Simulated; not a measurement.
CH6OSeSi, SMILES C[Se][SiH2]O, an atomisation energy

Program: an electronic-structure code, Python API.

The script, `tae_ch6osesi.py`:
```python
"""Atomisation energy of CH6OSeSi at the given geometry."""

from collections import Counter

import dft


def energy_of(molecule, charge=0, unpaired=0):
    calc = (
        molecule.calculation()
        .basis(gaussian="def2-SVP")
        .correlation("mp2")
    )
    if charge:
        calc = calc.charge(charge)
    if unpaired:
        calc = calc.spin("collinear", total=unpaired)
    report = calc.run().report
    if report["published_state_doubts"]:
        print("  doubts:", report["published_state_doubts"])
    return report["free_energy_ev"]

mol = (
    dft.Crystal.molecule()
    .atom("C", (-1.192, 1.1127, -0.5534))
    .atom("Se", (-1.6011, -0.6836, -0.034))
    .atom("Si", (0.5263, -0.9845, 0.6418))
    .atom("O", (1.691, -0.8232, -0.6906))
    .atom("H", (-0.4608, 1.1717, -1.3742))
    .atom("H", (-0.8989, 1.7619, 0.3102))
    .atom("H", (-2.1462, 1.6105, -0.9584))
    .atom("H", (0.7376, -2.311, 1.2336))
    .atom("H", (0.9022, 0.0435, 1.7091))
    .atom("H", (2.525, -0.9492, -0.2811))
)

# Hund ground states
unpaired = {"C": 2, "Se": 2, "Si": 2, "O": 2, "H": 1}
counts = Counter(site.symbol for site in mol.cartesian_sites)
atom_energy = {s: energy_of(dft.Crystal.molecule().atom(s, (0, 0, 0)), 0, unpaired[s]) for s in counts}
whole = energy_of(mol, 0, 0)
for s, e in atom_energy.items():
    print(f"{s:2s} x{counts[s]}  {e:14.5f} eV")
print(f"CH6OSeSi: {whole:.5f} eV")
split = sum(counts[s] * e for s, e in atom_energy.items()) - whole
print(f"atomisation energy (no zero-point term): {23.060548 * split:.1f} kcal/mol, {split / sum(counts.values()):.3f} eV an atom")
```

```console
$ python tae_ch6osesi.py
C  x1     -1025.74186 eV
Se x1    -65299.66302 eV
Si x1     -7858.55633 eV
O  x1     -2035.99407 eV
H  x6       -13.58606 eV
CH6OSeSi: -76334.43211 eV
atomisation energy (no zero-point term): 760.1 kcal/mol, 3.296 eV an atom
```

760.1 kcal/mol from the electronic energies, without the zero-point term.

Total energies depend on the basis set; only differences at equal settings carry meaning. The geometry is a force-field or estimated start, not a minimum of this method, and the basis set is short of its limit. All parts are taken at fixed geometry, without zero-point energy. In double-zeta sets correlated atomisation energies come out some 10 to 15 % low. The spin-orbit lowering of heavy atoms is left out. Timing: 3.3 s on 1 thread of Intel(R) Xeon(R) Platinum 8375C CPU @ 2.90GHz (Ice Lake) (shared host), peak memory 0.28 GiB.

(Lines on the test bed's own set-up are left out of the output.)
